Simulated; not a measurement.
# Mo3W: a trial structure relaxed, part 2 of 2

Aim: relax a trial structure of Mo3W and see where it ends.

DFT PBE, scalar-relativistic, plane waves, PAW. Earlier steps stand in the parts before.

## 4. Spin check on a coarse mesh

input.yaml

```yaml
crystal:
  lattice:
    - [4.4755725067, 0.0, 0.0]
    - [0.0, 4.4755725067, 0.0]
    - [0.0, 0.0, 3.1754520637]
  atoms:
    - { symbol: Mo, position: [0.0, 0.5, 0.5], spin: 1.0 }
    - { symbol: Mo, position: [0.5, 0.0, 0.5], spin: 1.0 }
    - { symbol: Mo, position: [0.5, 0.5, 0.0], spin: 1.0 }
    - { symbol: W, position: [0.0, 0.0, 0.0] }
basis:
  ecutwfc: 420
kpoints:
  mp_grid: { grid: [4, 4, 6] }
hamiltonian:
  xc: pbe
scf:
  occupations: { method: gaussian, width: 0.1 }
  lower_state_search: "off"
output:
  forces: true
  stress: true
  eigenvalues: true
  populations: true
magnetization:
  spin_polarized: true
```

Run with:

```bash
$ dft run input.yaml --threads 1 --pin off --max-ram 2560MiB --backend cpu --events-out ev --progress --plain --runs-dir out
```

Log (excerpt; [...] marks lines left out):

```text
[...]
SCF converged after 16 iterations
Magnetization: 0.0000 μB (28.0000 up, 28.0000 down)
Absolute magnetization: 0.0000 μB (∫|ρ↑−ρ↓|, with the PAW one-centre terms)
Spin contamination: 0.0000 ħ² per cell (⟨S²⟩ above its minimum at these occupations)
Per-site moments (μB) at R_I (Å): [(2.7461092976661e-6, 1.1318267328705809), (2.746109297358593e-6, 1.1318267328705809), (-2.1113888759227698e-6, 1.1318267328705809), (-1.228969553182601e-6, 1.1318267328705809)]
Free energy (F): -25252.897252 eV
[...]
E sigma→0 (E₀):  -25252.887380 eV
Entropy (-TS):   -0.019745 eV (-4.936 meV/atom)
Fermi energy:    21.221294 eV
[...]
--- Forces (eV/Å), atoms counted from 1 ---
  atom   1  Mo     0.00000000     0.00000000     0.00000000
  atom   2  Mo    -0.00000000     0.00000000     0.00000000
  atom   3  Mo     0.00000000     0.00000000     0.00000000
  atom   4  W      0.00000000     0.00000000     0.00000000
[...]
--- Stress (GPa, compression-positive) ---
       -0.017952       0.000000       0.000000
        0.000000      -0.017952       0.000000
        0.000000       0.000000       0.012036
  P = ⅓ Tr σ = -0.0080 GPa (-0.080 kbar)
--- Band table (eV; the first three rows and the last of 48) ---
[...]
--- Löwdin populations: 4 sites ---
  site symbol       q [e]    m [muB]
     0     Mo     14.0023     0.0000
     1     Mo     14.0023     0.0000
     2     Mo     13.9288    -0.0000
     3      W     13.6849    -0.0000
  spilling = 0.006815 (of n_electrons = 56.000000)
```

Wall time 4.9 s (1 thread of Intel Xeon 6975P-C (Granite Rapids), shared host); peak memory 0.41 GiB.

By site:

```
atom  Löwdin electrons
 Mo1             14.00
 Mo2             14.00
 Mo3             13.93
  W4             13.69
```

The Löwdin counts miss 0.38 of the 56 electrons, which the atomic orbitals do not span, so they are no charges.

The same cell is solved with trial moments on Mo. The largest site moment that stays is 0.00 μB and the cell's total 0.00 μB. The workflow keeps spin only above 0.25 μB on a site, so the next run goes without spin.

## 5. Full relaxation

The end of the coarse run is made exact in the group found at a tolerance of 0.06 Å and reduced to its primitive cell.

input.yaml

```yaml
crystal:
  lattice:
    - [4.4755725067, 0.0, 0.0]
    - [0.0, 4.4755725067, 0.0]
    - [0.0, 0.0, 3.1754520637]
  atoms:
    - { symbol: Mo, position: [0.0, 0.5, 0.5] }
    - { symbol: Mo, position: [0.5, 0.0, 0.5] }
    - { symbol: Mo, position: [0.5, 0.5, 0.0] }
    - { symbol: W, position: [0.0, 0.0, 0.0] }
basis:
  ecutwfc: 420
kpoints:
  mp_grid: { grid: [10, 10, 14] }
hamiltonian:
  xc: pbe
scf:
  occupations: { method: gaussian, width: 0.1 }
output:
  forces: true
  stress: true
  eigenvalues: true
  write_density: true
  write_potential: true
  elf: true
  volumetric_format: npy
relax:
  adjacent_minimum: "off"
  f_tol: 0.01
  max_steps: 80
  cell: { stress_tol: 0.05 }
```

Run with:

```bash
$ dft run input.yaml --threads 1 --pin off --max-ram 2560MiB --backend cpu --events-out ev --progress --plain --runs-dir out
```

Log:

```text
Warning: RAYON_NUM_THREADS=1 ignored (pool sized by the plan → 1); use --threads N
[... 9 set-up lines as earlier in the session ...]
Crystal: 4 atoms, lattice volume = 63.607 Å³
Basis set: ecut = 420 eV, 1243 PW (Γ), exchange–correlation on 60×60×48 points (8 copies of the dense FFT grid, shifted against one another)
Bands: 34, of which v1, the nominal top of the filled ones, is band 28 counted from 1 (27 counted from 0)
[... 1 set-up line as earlier in the session ...]
Space group: P4/mmm (ITA 123), of the structure as read, at distance tolerance 4.0e-5 Å
k-points: 168 of 1400
[... 8 set-up lines as earlier in the session ...]
SCF iter   1: F=—  HF=-25252.910837 eV  |F-HF|=—  |Δ(HF+E_count)|=         —  Δρ=3.78e-3  dr2=1.80e-2  ethr=1.77e-3  ⟨swp⟩=4.9  Hψ=22291  notcnv=0
preconditioner: auto → Kerker (q_TF=auto, 2.671 Å⁻¹)  [metal: Δε(μ)=0.005 eV  Ē_g=4.456 eV  σ=0.100 eV  W_gap=0.03  n_scr=18 (ndim 8)  ℏωp=22.8 eV  f_vac=0.000  D(μ)=2.06/eV (n_scr^D=10)]
SCF iter   2: F=—  HF=-25252.909546 eV  |F-HF|=—  |Δ(HF+E_count)|=   1.29e-3  Δρ=1.94e-3  dr2=4.41e-3  ethr=3.21e-5  ⟨swp⟩=1.1  Hψ=7068  notcnv=0
SCF iter   3: F=—  HF=-25252.909149 eV  |F-HF|=—  |Δ(HF+E_count)|=   3.97e-4  Δρ=2.74e-4  dr2=4.78e-5  ethr=7.87e-6  ⟨swp⟩=2.0  Hψ=6391  notcnv=0
SCF iter   4: F=—  HF=-25252.909225 eV  |F-HF|=—  |Δ(HF+E_count)|=   7.58e-5  Δρ=4.52e-5  dr2=1.58e-6  ethr=8.53e-8  ⟨swp⟩=2.0  Hψ=7465  notcnv=0
iter 5 did not close the SCF: its close was put off for the readings that it lacked (scf_convergence_deferred on its scf_iter line)
SCF iter   5: F=-25252.909225 eV  HF=-25252.909225 eV  |F-HF|=2.16e-8  |Δ(HF+E_count)|=   1.17e-7  Δρ=9.12e-6  dr2=4.33e-8  ethr=2.82e-9  ⟨swp⟩=2.1  Hψ=7271  notcnv=0
SCF iter   6: F=-25252.909225 eV  HF=-25252.909225 eV  |F-HF|=6.29e-10  |Δ(HF+E_count)|=   5.80e-9  Δρ=1.64e-6  dr2=1.67e-9  ethr=7.74e-11  ⟨swp⟩=7.8  Hψ=34426  notcnv=0
the search or the solves at the SCF's close seem to have found levels that the self-consistency loop had missed (the run counts 1). By its estimate they hold under 1e-12 electrons; where the run keeps them, the occupations were computed again with them
SCF 1 converged in 6 iterations: F = -25252.909225 eV  dr2 = 1.67e-9
relax step   1: F+E_penalty+E_count = -25252.90922474 eV  Δ(F+E_penalty+E_count) = +0.000e0 eV  max|allowed force component| = 2.682e-29 eV/Å  Δτ_max = 0.0000 Å  P = -0.426 GPa  Ω = 63.607 Å³  (6 SCF iters, dr2 threshold 1.00e-7 eV, accepted)
Crystal: 4 atoms, lattice volume = 63.246 Å³
[... 2 set-up lines as earlier in the session ...]
iter 1 solved again at ethr=1.04e-6 eV; its pass at ethr=3.10e-3 eV (dr2=5.84e-4 eV) is discarded
SCF iter   1: F=—  HF=-25252.903450 eV  |F-HF|=—  |Δ(HF+E_count)|=         —  Δρ=1.63e-3  dr2=5.87e-4  ethr=1.04e-6  ⟨swp⟩=2.1  Hψ=32033  notcnv=0
preconditioner: auto → Kerker (q_TF=auto, 2.674 Å⁻¹)  [metal: Δε(μ)=0.002 eV  Ē_g=4.481 eV  σ=0.100 eV  W_gap=0.01  n_scr=18 (ndim 8)  ℏωp=22.9 eV  f_vac=0.000  D(μ)=2.12/eV (n_scr^D=18)]
SCF iter   2: F=—  HF=-25252.903468 eV  |F-HF|=—  |Δ(HF+E_count)|=   1.78e-5  Δρ=9.43e-4  dr2=2.06e-4  ethr=1.04e-6  ⟨swp⟩=1.0  Hψ=5712  notcnv=0
SCF iter   3: F=—  HF=-25252.903581 eV  |F-HF|=—  |Δ(HF+E_count)|=   1.13e-4  Δρ=8.67e-5  dr2=2.59e-6  ethr=3.67e-7  ⟨swp⟩=1.0  Hψ=5719  notcnv=0
iter 4 did not close the SCF: its close was put off for the readings that it lacked (scf_convergence_deferred on its scf_iter line)
SCF iter   4: F=-25252.903581 eV  HF=-25252.903581 eV  |F-HF|=3.06e-9  |Δ(HF+E_count)|=   2.88e-7  Δρ=1.35e-5  dr2=4.96e-8  ethr=4.62e-9  ⟨swp⟩=2.7  Hψ=9529  notcnv=0
iter 5 did not close the SCF: its close was put off for the readings that it lacked (scf_convergence_deferred on its scf_iter line)
SCF iter   5: F=-25252.903581 eV  HF=-25252.903581 eV  |F-HF|=7.42e-10  |Δ(HF+E_count)|=   2.29e-9  Δρ=1.93e-6  dr2=2.19e-9  ethr=8.87e-11  ⟨swp⟩=1.4  Hψ=6307  notcnv=0
SCF iter   6: F=-25252.903581 eV  HF=-25252.903581 eV  |F-HF|=3.27e-11  |Δ(HF+E_count)|=  4.11e-10  Δρ=3.63e-7  dr2=7.92e-11  ethr=3.91e-12  ⟨swp⟩=4.8  Hψ=29656  notcnv=0
the search or the solves at the SCF's close seem to have found levels that the self-consistency loop had missed (the run counts 1). By its estimate they hold under 1e-12 electrons; where the run keeps them, the occupations were computed again with them
SCF 2 converged in 6 iterations: F = -25252.903581 eV  dr2 = 7.92e-11
relax step   2: F+E_penalty+E_count = -25252.90358101 eV  Δ(F+E_penalty+E_count) = +5.644e-3 eV  max|allowed force component| = 1.499e-29 eV/Å  Δτ_max = 0.0000 Å  P = +1.164 GPa  Ω = 63.246 Å³  energy of the carried Pulay correction = +1.215e-4 eV  (6 SCF iters, dr2 threshold 4.00e-7 eV, rejected (line search))
Crystal: 4 atoms, lattice volume = 63.515 Å³
iter 1 solved again at ethr=6.78e-7 eV; its pass at ethr=3.10e-3 eV (dr2=3.80e-4 eV) is discarded
SCF iter   1: F=—  HF=-25252.909731 eV  |F-HF|=—  |Δ(HF+E_count)|=         —  Δρ=1.27e-3  dr2=3.61e-4  ethr=6.78e-7  ⟨swp⟩=2.8  Hψ=31864  notcnv=0
preconditioner: auto → Kerker (q_TF=auto, 2.672 Å⁻¹)  [metal: Δε(μ)=0.002 eV  Ē_g=4.459 eV  σ=0.100 eV  W_gap=0.01  n_scr=18 (ndim 8)  ℏωp=22.8 eV  f_vac=0.000  D(μ)=2.08/eV (n_scr^D=18)]
SCF iter   2: F=—  HF=-25252.909741 eV  |F-HF|=—  |Δ(HF+E_count)|=   1.01e-5  Δρ=7.35e-4  dr2=1.26e-4  ethr=6.44e-7  ⟨swp⟩=1.0  Hψ=5712  notcnv=0
SCF iter   3: F=—  HF=-25252.909751 eV  |F-HF|=—  |Δ(HF+E_count)|=   1.01e-5  Δρ=6.79e-5  dr2=1.63e-6  ethr=2.24e-7  ⟨swp⟩=1.0  Hψ=5715  notcnv=0
SCF iter   4: F=—  HF=-25252.909843 eV  |F-HF|=—  |Δ(HF+E_count)|=   9.15e-5  Δρ=1.17e-5  dr2=4.20e-8  ethr=2.90e-9  ⟨swp⟩=2.5  Hψ=9295  notcnv=0
SCF iter   5: F=—  HF=-25252.909843 eV  |F-HF|=—  |Δ(HF+E_count)|=  8.95e-10  Δρ=1.80e-6  dr2=1.95e-9  ethr=7.49e-11  ⟨swp⟩=1.5  Hψ=6209  notcnv=0
SCF iter   6: F=—  HF=-25252.909843 eV  |F-HF|=—  |Δ(HF+E_count)|=  4.07e-10  Δρ=3.30e-7  dr2=7.00e-11  ethr=3.47e-12  ⟨swp⟩=2.5  Hψ=7982  notcnv=0
SCF iter   7: F=-25252.909843 eV  HF=-25252.909843 eV  |F-HF|=0.00e0  |Δ(HF+E_count)|=  1.09e-11  Δρ=6.05e-8  dr2=1.83e-12  ethr=1.00e-12  ⟨swp⟩=5.8  Hψ=23413  notcnv=0
SCF 3 converged in 7 iterations: F = -25252.909843 eV  dr2 = 1.83e-12
relax step   3: F+E_penalty+E_count = -25252.90984272 eV  Δ(F+E_penalty+E_count) = -6.180e-4 eV  max|allowed force component| = 1.940e-28 eV/Å  Δτ_max = 0.0000 Å  P = -0.031 GPa  Ω = 63.515 Å³  energy of the carried Pulay correction = +3.086e-5 eV  (7 SCF iters, accepted)
[... 1 set-up line as earlier in the session ...]
iter 1 solved again at ethr=2.53e-9 eV; its pass at ethr=3.10e-3 eV (dr2=1.42e-6 eV) is discarded
SCF iter   1: F=—  HF=-25252.909714 eV  |F-HF|=—  |Δ(HF+E_count)|=         —  Δρ=7.50e-6  dr2=4.99e-9  ethr=2.53e-9  ⟨swp⟩=4.3  Hψ=40864  notcnv=0
preconditioner: auto → Kerker (q_TF=auto, 2.672 Å⁻¹)  [metal: Δε(μ)=0.003 eV  Ē_g=4.459 eV  σ=0.100 eV  W_gap=0.02  n_scr=18 (ndim 8)  ℏωp=22.8 eV  f_vac=0.000  D(μ)=2.08/eV (n_scr^D=18)]
SCF iter   2: F=—  HF=-25252.909806 eV  |F-HF|=—  |Δ(HF+E_count)|=   9.13e-5  Δρ=3.95e-6  dr2=1.30e-9  ethr=8.91e-12  ⟨swp⟩=2.0  Hψ=10461  notcnv=0
iter 3 did not close the SCF: its close was put off for the readings that it lacked (scf_convergence_deferred on its scf_iter line)
SCF iter   3: F=-25252.909806 eV  HF=-25252.909806 eV  |F-HF|=1.46e-11  |Δ(HF+E_count)|=   1.02e-9  Δρ=3.88e-7  dr2=1.84e-11  ethr=2.33e-12  ⟨swp⟩=2.7  Hψ=10637  notcnv=0
iter 4 did not close the SCF: its close was put off for the readings that it lacked (scf_convergence_deferred on its scf_iter line)
SCF iter   4: F=-25252.909806 eV  HF=-25252.909806 eV  |F-HF|=0.00e0  |Δ(HF+E_count)|=  2.18e-11  Δρ=1.13e-7  dr2=2.02e-12  ethr=1.00e-12  ⟨swp⟩=1.0  Hψ=5712  notcnv=0
iter 5 did not close the SCF: its close was put off for the readings that it lacked (scf_convergence_deferred on its scf_iter line)
SCF iter   5: F=-25252.909806 eV  HF=-25252.909806 eV  |F-HF|=0.00e0  |Δ(HF+E_count)|=  3.64e-12  Δρ=1.85e-8  dr2=9.45e-14  ethr=1.00e-12  ⟨swp⟩=1.0  Hψ=5712  notcnv=0
iter 6 did not close the SCF: its close was put off for the readings that it lacked (scf_convergence_deferred on its scf_iter line)
SCF iter   6: F=-25252.909806 eV  HF=-25252.909806 eV  |F-HF|=7.28e-12  |Δ(HF+E_count)|=    0.00e0  Δρ=3.16e-9  dr2=3.59e-15  ethr=1.00e-12  ⟨swp⟩=1.0  Hψ=5712  notcnv=0
SCF iter   7: F=-25252.909806 eV  HF=-25252.909806 eV  |F-HF|=0.00e0  |Δ(HF+E_count)|=  3.64e-12  Δρ=1.07e-9  dr2=3.76e-16  ethr=1.00e-12  ⟨swp⟩=2.2  Hψ=14163  notcnv=0
SCF 4 converged in 7 iterations: F = -25252.909806 eV  dr2 = 3.76e-16
relax step   4: F+E_penalty+E_count = -25252.90980573 eV  Δ(F+E_penalty+E_count) = +3.700e-5 eV  max|allowed force component| = 1.755e-28 eV/Å  Δτ_max = 0.0000 Å  P = -0.031 GPa  Ω = 63.515 Å³  stress off target by 4.90e-2 GPa  SCF on the basis re-selected at this cell (its energy is not comparable with the rows above)  (7 SCF iters)
basis re-selected at this cell: Δ(F+E_penalty+E_count) = +3.700e-5 eV, ΔP = +0.000 GPa vs the last step (what re-selecting the basis moved, of the pressure what is left beyond the Pulay correction that the steps carried, after the strain that the cell walked since its last selection, with what the two solves' SCF thresholds leave and, on support functions, any second-order correction that the steps lacked; it is no measure of the basis error at this ecutwfc). This SCF's stress stands 4.90e-2 GPa from its target on what of the cell is left free (relax.cell.stress_tol is 5.00e-2 GPa) and its largest allowed force component is 1.76e-28 eV/Å (relax.f_tol is 1.00e-2 eV/Å): within both
SCF converged after 7 iterations
Free energy (F): -25252.909806 eV
Harris-Foulkes:  -25252.909806 eV  (|F-HF|=0.00e0)
Internal energy: -25252.899411 eV  (E = F + TS)
E sigma→0 (E₀):  -25252.904608 eV
Entropy (-TS):   -0.010395 eV (-2.599 meV/atom)
Fermi energy:    21.206347 eV
--- Per-component energies (eV) ---
  E_band       = -262.040291
  E_kinetic    = 1770.872568
  E_local      = -2984.513617  (includes V_loc(G=0)·N_el)
  E_nonlocal   = 427.892597
  E_hartree    = 1002.696158
  E_xc         = -817.205335
  E_vxc        = -925.571793  (∫ρ·V_xc dr)
  E_paw        = -18165.806586  (= ΣΔE_a)
  E_vpaw       = -556.112426  (= ΣTr[D̂ρ^β])
  E_aug_tail   = 0.000064  (compensation charges beyond the density's cutoff)
  E_ewald      = -6486.835260
  E_smearing   = -0.010395  (= −TS)
  E_closure    = 0.000000  (closes the sum)
  Σ components = -25252.909806   (vs F -25252.909806, Δ=0.00e0)
--- Forces (eV/Å), atoms counted from 1 ---
  atom   1  Mo    -0.00000000    -0.00000000     0.00000000
  atom   2  Mo    -0.00000000    -0.00000000     0.00000000
  atom   3  Mo     0.00000000    -0.00000000    -0.00000000
  atom   4  W      0.00000000    -0.00000000    -0.00000000
  max |Σ_I F_I| component: 5.25e-28 eV/Å
--- Stress (GPa, compression-positive) ---
       -0.021859      -0.000000      -0.000000
       -0.000000      -0.021859      -0.000000
       -0.000000      -0.000000      -0.049031
  P = ⅓ Tr σ = -0.0309 GPa (-0.309 kbar)
--- Band table (eV; the first three rows and the last of 168) ---
  k-point 0: bands = ["-52.8579", "-40.0355", "-39.8013", "-39.7243", "-17.2056", "-17.2056", "-17.0340", "-14.5418", "-14.5418", "-14.1588", "-13.8043", "-13.8043", "-13.7778", "-13.5057", "-13.4049", "-13.4049", "13.2776", "15.6189", "15.7488", "15.7981", "15.8438", "17.8026", "17.8026", "19.8720", "19.8720", "19.8732", "22.5253", "22.5253", "22.7722", "22.8797", "22.9253", "23.1888", "23.4660", "23.9451"]
  k-point 1: bands = ["-52.8574", "-40.0311", "-39.8004", "-39.7271", "-17.2007", "-17.2007", "-17.0437", "-14.5283", "-14.5283", "-14.1642", "-13.8085", "-13.8085", "-13.7906", "-13.5279", "-13.4186", "-13.4186", "13.3944", "15.7310", "15.8091", "15.8968", "15.9535", "17.7968", "17.7968", "19.8631", "19.8631", "19.9239", "22.2384", "22.2384", "22.7377", "22.8137", "22.9550", "23.2408", "23.4720", "23.9355"]
  k-point 2: bands = ["-52.8562", "-40.0181", "-39.7977", "-39.7354", "-17.1869", "-17.1869", "-17.0709", "-14.4883", "-14.4883", "-14.1780", "-13.8262", "-13.8206", "-13.8206", "-13.5910", "-13.4589", "-13.4589", "13.7354", "15.9896", "16.0496", "16.1829", "16.2703", "17.7874", "17.7874", "19.8457", "19.8457", "20.0749", "21.5929", "21.5929", "22.3241", "22.9317", "23.0396", "23.3932", "23.4889", "23.9251"]
  k-point 167: bands = ["-52.8486", "-39.9037", "-39.8014", "-39.8014", "-17.3361", "-17.1657", "-17.1657", "-14.7338", "-14.4186", "-14.4186", "-13.8979", "-13.7822", "-13.7736", "-13.5259", "-13.5259", "-13.4081", "15.3049", "15.8402", "15.8402", "15.8535", "17.7788", "17.8051", "17.8051", "17.8294", "22.3379", "22.5264", "22.5264", "22.7146", "22.7291", "22.9242", "22.9242", "23.0444", "23.4656", "23.4656"]
--- Relaxed structure (3 steps of the walk, 2 accepted, 1 SCFs on fresh bases) ---
  F+E_penalty+E_count = -25252.90980573 eV   max|allowed force component| = 1.755e-28 eV/Å   (the final SCF, on the basis selected at the relaxed cell)
  cell:  # Å, volume = 63.5148 Å³
    - [4.4782993457234594, 0.0, 0.0]
    - [0.0, 4.4782993457234594, 0.0]
    - [0.0, 0.0, 3.167003158928177]
  atoms:
    - { symbol: Mo, position: [1.7236189706954843e-38, 0.5, 0.5000000000000001] }
    - { symbol: Mo, position: [0.5, -2.298158627593979e-39, 0.5000000000000001] }
    - { symbol: Mo, position: [0.5, 0.5, 0.0] }
    - { symbol: W, position: [-4.432163067502674e-39, 3.283083753705684e-40, 0.0] }
```

Wall time 35 s (1 thread of Intel Xeon 6975P-C (Granite Rapids), shared host); peak memory 0.58 GiB.

Relaxation path:

```
step  energy from step 1 (eV/cell)  largest force component (eV/Å)  pressure (GPa)  volume (Å³)
   1                        0.0000                          0.0000           -0.43        63.61
   2                        0.0056                          0.0000            1.16        63.25
   3                       -0.0006                          0.0000           -0.03        63.51
   4                       -0.0006                          0.0000           -0.03        63.51
```

Step 1 is the start. Step 4 repeats the geometry before it on a plane-wave basis chosen anew for that cell, so its energy need not be comparable with the rows above. Step 2 was tried and not accepted.

|  | before | after | change |
| --- | --- | --- | --- |
| a (Å) | 4.476 | 4.478 | +0.1 % |
| b (Å) | 4.476 | 4.478 | +0.1 % |
| c (Å) | 3.175 | 3.167 | -0.3 % |
| volume (Å³/atom) | 15.90 | 15.88 | -0.1 % |
| shortest distance (Å) | 2.744 | 2.742 | 0.0 % |
| space group (0.01 Å) | P4/mmm | P4/mmm | same |

The run keeps the 16 symmetry operations of the start, so it could not have lowered the symmetry.

Density in a lattice plane of the grid's cell (edges 4.48 and 3.17 Å, at 0.000 of the third edge), which holds Mo and W.

Ten even steps from ' ' (0.24 e/Å³) to '@' (6.48 e/Å³):
```
######++::..                          ..::++####
####++--..                              ..--++##
==--::..              ......              ..::--
....              ..::--==--::..              ..
                ..--**##%%##**--..              
              ..::++%%@@@@@@%%++::..            
              ..--**@@@@@@@@@@**--..            
              ..::++%%@@@@@@%%++::..            
                ..--**##%%##**--..              
....              ..::--==--::..              ..
==--::..              ......              ..::--
####++--..                              ..--++##
######++::..                          ..::++####
++**%%**--..                          ..--**%%**
```
Columns run along the first of these edges and rows up along the second, over one cell in 24 and 14 even steps from the bottom left corner. Atoms in the plane (fractional): Mo at (0.50, 0.50), W at (1.00, 0.00).

ELF in the same plane.

Values, 8 rows by 12 columns:
```
0.55 0.72 0.49 0.29 0.35 0.21 0.15 0.21 0.35 0.29 0.49 0.72
0.45 0.38 0.27 0.33 0.28 0.39 0.45 0.39 0.28 0.33 0.27 0.38
0.16 0.23 0.36 0.27 0.52 0.75 0.69 0.75 0.52 0.27 0.36 0.23
0.39 0.45 0.42 0.25 0.61 0.65 0.29 0.65 0.61 0.25 0.42 0.45
0.16 0.23 0.36 0.27 0.52 0.75 0.69 0.75 0.52 0.27 0.36 0.23
0.45 0.38 0.27 0.33 0.28 0.39 0.45 0.39 0.28 0.33 0.27 0.38
0.55 0.72 0.49 0.29 0.35 0.21 0.15 0.21 0.35 0.29 0.49 0.72
0.00 0.52 0.60 0.26 0.43 0.42 0.36 0.42 0.43 0.26 0.60 0.52
```
Columns run along the first of these edges and rows up along the second, over one cell in 12 and 8 even steps from the bottom left corner. Atoms in the plane (fractional): Mo at (0.50, 0.50), W at (1.00, 0.00).

Both are smooth fields of the valence electrons: close to the nuclei they are not physical.

The highest ELF values outside the cores: 0.50 between the atoms, 1.8 Å from Mo.

## 6. A further run, with the input changed

Edit input.yaml of step 5 so:

```diff
@@ -18,10 +18,8 @@
   occupations: { method: gaussian, width: 0.1 }
+  convergence: { dr2_threshold: 0.0 }
+  max_iter: 100
 output:
   forces: true
+  eigenvalues: true
   stress: true
-  eigenvalues: true
-  write_density: true
-  write_potential: true
-  elf: true
-  volumetric_format: npy
 relax:
```

Run with:

```bash
$ dft run input.yaml --threads 1 --pin off --max-ram 2560MiB --backend cpu --events-out ev --progress --plain --runs-dir out
```

Log:

```text
Error: invalid value for `scf.convergence.dr2_threshold`: must be finite and > 0; got 0 eV
```

It took 0.02 s on 1 thread of Intel Xeon 6975P-C (Granite Rapids), shared host; peak memory 0.037 GiB.

## 7. Reading the log

Nothing was computed: the input was turned down at the start. It says: «invalid value for `scf.convergence.dr2_threshold`: must be finite and > 0; got 0 eV»

The suspect setting: scf.convergence.dr2_threshold is 0.0. The program checks this value's range before starting, and it fails the check.

Fix: delete scf.convergence.dr2_threshold (the default then holds).

## 8. Outcome

What follows sums up all 2 parts. Changes of volume or cell count from the first structure of part 1.

```
                              quantity                                                                      value
symmetry at the end (tolerance 0.05 Å)                                               space group P4/mmm (No. 123)
                     conventional cell  a = 4.478 Å, b = 4.478 Å, c = 3.167 Å, α = 90.00°, β = 90.00°, γ = 90.00°
                                volume                                                              15.88 Å³/atom
              energy over the elements                                                               0.00 eV/atom
                       gap on the mesh                                                               none (metal)
```

**Reading.** The space group P4/mmm (No. 123) is kept, and the volume per atom shrinks by 10.9 % from the first guess. The formation energy of this structure is too near zero to say whether it is bound against the elements. No finished test with a distortion of lower symmetry is shown, so the end may be a saddle point. Spin-orbit coupling is left out for W. Other magnetic orders were not searched.
